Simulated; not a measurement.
# Ca4Br: what a guessed cell relaxes into, part 2 of 2

The task: take a trial cell of Ca4Br to zero force and stress.

DFT PBE, scalar-relativistic, plane waves, PAW. Earlier steps stand in the parts before.

## (4) Full relaxation

The end of the coarse run is made exact in the group found at a tolerance of 0.06 Å and reduced to its primitive cell.

input.yaml

```yaml
crystal:
  lattice:
    - [7.790143636, 0.0, 0.0]
    - [-3.895071818, 6.7464622879, 0.0]
    - [0.0, 0.0, 5.5360918335]
  atoms:
    - { symbol: Ca, position: [0.5, 0.0, 0.5] }
    - { symbol: Ca, position: [0.0, 0.5, 0.5] }
    - { symbol: Ca, position: [0.5, 0.5, 0.5] }
    - { symbol: Ca, position: [0.0, 0.0, 0.5] }
    - { symbol: Br, position: [0.0, 0.0, 0.0] }
basis:
  ecutwfc: 420
kpoints:
  mp_grid: { grid: [6, 6, 8] }
hamiltonian:
  xc: pbe
scf:
  occupations: { method: gaussian, width: 0.1 }
output:
  forces: true
  stress: true
  eigenvalues: true
relax:
  adjacent_minimum: "off"
  f_tol: 0.01
  max_steps: 80
  cell: { stress_tol: 0.05 }
```

Launch:

```console
dft run input.yaml --threads 1 --pin off --max-ram 2048MiB --backend cpu --events-out ev --progress --plain --runs-dir out
```

Log, shortened:

```text
Warning: RAYON_NUM_THREADS=1 ignored (pool sized by the plan → 1); use --threads N
[...]
Pseudopotentials: kind: paw
Pseudopotential: Ca, paw, valence charge 10, recommended cutoff 420 eV (normal), Ca.paw
Pseudopotential: Br, paw, valence charge 7, recommended cutoff 420 eV (normal), Br.paw
Functional definition: PBE
[...]
Crystal: 5 atoms, lattice volume = 290.954 Å³
Basis set: ecut = 420 eV, 5677 PW (Γ), exchange–correlation on 108×108×80 points (8 copies of the dense FFT grid, shifted against one another)
Bands: 29, of which v1, the nominal top of the filled ones, is band 24 counted from 1 (23 counted from 0)
Symmetry: 24 space group operations
Space group: P6/mmm (ITA 191), of the structure as read, at distance tolerance 6.6e-5 Å
k-points: 35 of 288
[...]
SCF iter   1: F=—  HF=-10050.899695 eV  |F-HF|=—  |Δ(HF+E_count)|=         —  Δρ=2.23e-3  dr2=4.31e-2  ethr=1.77e-3  ⟨swp⟩=10.0  Hψ=5337  notcnv=0
[...]
  atom   4  Ca     0.00000000    -0.00000000     0.00000000
  atom   5  Br     0.00000000    -0.00000000     0.00000000
[...]
--- Stress (GPa, compression-positive) ---
       -0.041105      -0.000000      -0.000000
        0.000000      -0.041105       0.000000
       -0.000000       0.000000       0.011447
  P = ⅓ Tr σ = -0.0236 GPa (-0.236 kbar)
--- Band table (eV; the first three rows and the last of 35) ---
[...]
--- Relaxed structure (1 steps of the walk, 1 accepted, 1 SCFs on fresh bases) ---
  F+E_penalty+E_count = -10050.89095310 eV   max|allowed force component| = 6.236e-29 eV/Å   (the final SCF, on the basis selected at the relaxed cell)
  cell:  # Å, volume = 290.9543 Å³
    - [7.790143635996723, 0.0, 0.0]
    - [-3.8950718179983617, 6.746462287902838, 0.0]
    - [0.0, 0.0, 5.5360918335]
  atoms:
    - { symbol: Ca, position: [0.49999999999999994, 0.0, 0.5] }
    - { symbol: Ca, position: [2.7755575615628914e-17, 0.5, 0.5] }
    - { symbol: Ca, position: [0.5, 0.5, 0.5] }
    - { symbol: Ca, position: [0.0, 0.0, 0.5] }
    - { symbol: Br, position: [0.0, 0.0, 0.0] }
```

It took 29 s on 1 thread of Arm Neoverse V2, shared host; peak memory 0.57 GiB.

Step by step:

| step | E - E(step 1) (eV/cell) | largest force component (eV/Å) | pressure (GPa) | volume (Å³) |
| --- | --- | --- | --- | --- |
| 1 | 0.0000 | 0.0000 | -0.02 | 290.95 |
| 2 | 0.0000 | 0.0000 | -0.02 | 290.95 |

Step 1 is the start. Step 2 repeats the geometry before it on a plane-wave basis chosen anew for that cell, so its energy need not be comparable with the rows above.

|  | before | after | change |
| --- | --- | --- | --- |
| a (Å) | 7.790 | 7.790 | 0.0 % |
| b (Å) | 7.790 | 7.790 | 0.0 % |
| c (Å) | 5.536 | 5.536 | 0.0 % |
| volume (Å³/atom) | 58.19 | 58.19 | 0.0 % |
| shortest distance (Å) | 2.768 | 2.768 | 0.0 % |
| space group (0.01 Å) | P6/mmm | P6/mmm | same |

Forces and stress were held to the start's 24 operations: a distortion of lower symmetry was not tested.

## (5) Results

What follows sums up all 2 parts. Changes of volume or cell count from the first structure of part 1.

| quantity | value |
| --- | --- |
| symmetry at the end (tolerance 0.05 Å) | space group P6/mmm (No. 191) |
| conventional cell | a = 7.790 Å, b = 7.790 Å, c = 5.536 Å, α = 90.00°, β = 90.00°, γ = 120.00° |
| volume | 58.19 Å³/atom |
| energy over the elements | -0.05 eV/atom |
| gap on the mesh | none (metal) |

The space group P6/mmm (No. 191) is kept, and the volume per atom grows by 92.6 % from the first guess. A negative formation energy is needed for stability but isn't enough; other structures and compounds were not set against it here. No finished test with a distortion of lower symmetry is shown, so the end may be a saddle point. The final runs have no spin polarisation, so no magnetic state was tried and one may lie lower.
